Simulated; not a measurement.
# CH (SMILES [CH]): U-wB97M-V/3-21G

What is the electronic atomisation energy of CH at U-wB97M-V/3-21G? 

The calculation is run with an electronic-structure code.

62 further runs of the same task are left out: 2 that didn't finish, 60 set aside as unsound or not needed.

## (1) The molecule

CH: 2 atoms, total charge 0, spin state doublet. As SMILES, `[CH]`. The coordinates come from a GFN2-xTB relaxation.

Bond lengths: C1–H2 1.114 Å.

## (2) A single-point energy at U-wB97M-V/3-21G

job.yaml

```yaml
basis:
  gaussian: {orbitals: 3-21G.json}
crystal:
  periodic: [false, false, false]
  atoms:
    - symbol: C
      position_ang: [0.000000, 0.000000, 0.000000]
    - symbol: H
      position_ang: [0.000000, 0.000000, 1.114340]
magnetization: {spin_polarized: true, initial_magnetization: 1}
accuracy: high
hamiltonian: {xc: {name: wB97M-V}}
```

The basis set 3-21G is read from a file made from the Basis Set Exchange's data (not shown).

Started as:

```
dft run job.yaml --threads 1 --pin off --max-ram 2610MiB --events-out events.jsonl --progress --plain --runs-dir runs
```

The program printed:

```text
Warning: RAYON_NUM_THREADS=1 ignored (pool sized by the plan → 1); use --threads N
Functional definition: wB97M-V
  name "wB97M-V"
  parameter omega = 0.3/bohr
  parameter cx = 0.15
  parameter cx01 = 1.007
  parameter cx10 = 0.259
  parameter css00 = 0.443
  parameter css04 = -1.437
  parameter css10 = -4.535
  parameter css20 = -3.390
  parameter css43 = 4.278
  parameter cos00 = 1.000
  parameter cos10 = 1.358
  parameter cos20 = 2.924
  parameter cos21 = -8.812
  parameter cos60 = -1.390
  parameter cos61 = 9.142
  parameter b = 6.0
  parameter c = 0.01
  gx(w, u) = 1 - cx + cx01*u + cx10*w
  gss(w, u) = css00 + css04*u^4 + css10*w + css20*w^2 + css43*w^4*u^3
  gos(w, u) = cos00 + cos10*w + (cos20 + cos21*u)*w^2 + (cos60 + cos61*u)*w^6
  exchange = spin_sum(e_x_unif_sr(omega)*gx(b97_w, b97_u_x)) + cx*exact_x_sr(omega) + exact_x_lr(omega)
  correlation = spin_sum(e_c_pw_mod_same_spin*gss(b97_w, b97_u_same))
      + integral(e_c_pw_mod_opposite_spin*gos(b97_w_opposite, b97_u_opposite)) + vv10(b, c)
210 factors; integrals over basis functions are off by at most 1.4e-8 eV
93 factors; integrals over basis functions are off by at most 6.5e-10 eV
mean field evaluation 1: about -1040.6148 eV, gradient 3.4e0 eV
mean field evaluation 2: about -1040.6759 eV, gradient 7.1e-1 eV
mean field evaluation 4: about -1040.6739 eV, gradient 2.5e-1 eV
mean field evaluation 8: about -1040.6744 eV, gradient 3.6e-3 eV
mean field evaluation 16: about -1040.6744 eV, gradient 3.2e-8 eV
mean field -1040.67439364 eV, -38.2440785717 hartree, gradient 3.2e-8 eV, S^2 0.750969; 1 other end points of the search recorded, 0 dependent functions left out
reference -1040.67439511 eV, -38.2440786258 hartree; 4, 3 occupied and 7, 8 virtual orbitals, 210 factors
Total energy: -1040.67439511 eV, -38.2440786258 hartree
```

Wall time 4.2 s (1 thread of Arm Neoverse V1, shared host); peak memory 0.19 GiB.

## (3) The C atom at the same level

input.yaml

```yaml
crystal:
  periodic: [false, false, false]
  atoms:
    - {symbol: C, position_ang: [0.000000, 0.000000, 0.000000]}
basis:
  gaussian: {orbitals: 3-21G.json}
hamiltonian: {xc: {name: wB97M-V}}
accuracy: high
magnetization: {spin_polarized: true, initial_magnetization: 2}
```

The basis set 3-21G is read from a file made from the Basis Set Exchange's data (not shown).

Run the same way, it converges to -37.63157 Eh (log not shown).

## (4) The H atom at the same level

run.yaml

```yaml
crystal:
  periodic: [false, false, false]
  atoms:
    - {symbol: H, position_ang: [0.000000, 0.000000, 0.000000]}
basis:
  gaussian:
    orbitals: 3-21G.json
magnetization:
  spin_polarized: true
  initial_magnetization: 1
hamiltonian:
  xc: {name: wB97M-V}
accuracy: high
```

The basis set 3-21G is read from a file made from the Basis Set Exchange's data (not shown).

Run the same way, it converges to -0.48621 Eh (log not shown).

## (5) What came out

Level: U-wB97M-V/3-21G.

| quantity | value |
| --- | --- |
| molecule: total energy | -38.24408 Eh |
| molecule: ⟨S²⟩ | 0.751 |
| C atom: total energy | -37.63157 Eh |
| C atom: ⟨S²⟩ | 2.000 |
| H atom: total energy | -0.48621 Eh |
| H atom: ⟨S²⟩ | 0.750 |
| electronic atomisation energy | 3.437 eV |

**Reading.** Taking the molecule apart into free atoms costs 3.44 eV (332 kJ/mol), before zero-point energy and without spin-orbit coupling. The basis has no polarisation functions, which makes bonds too weak.
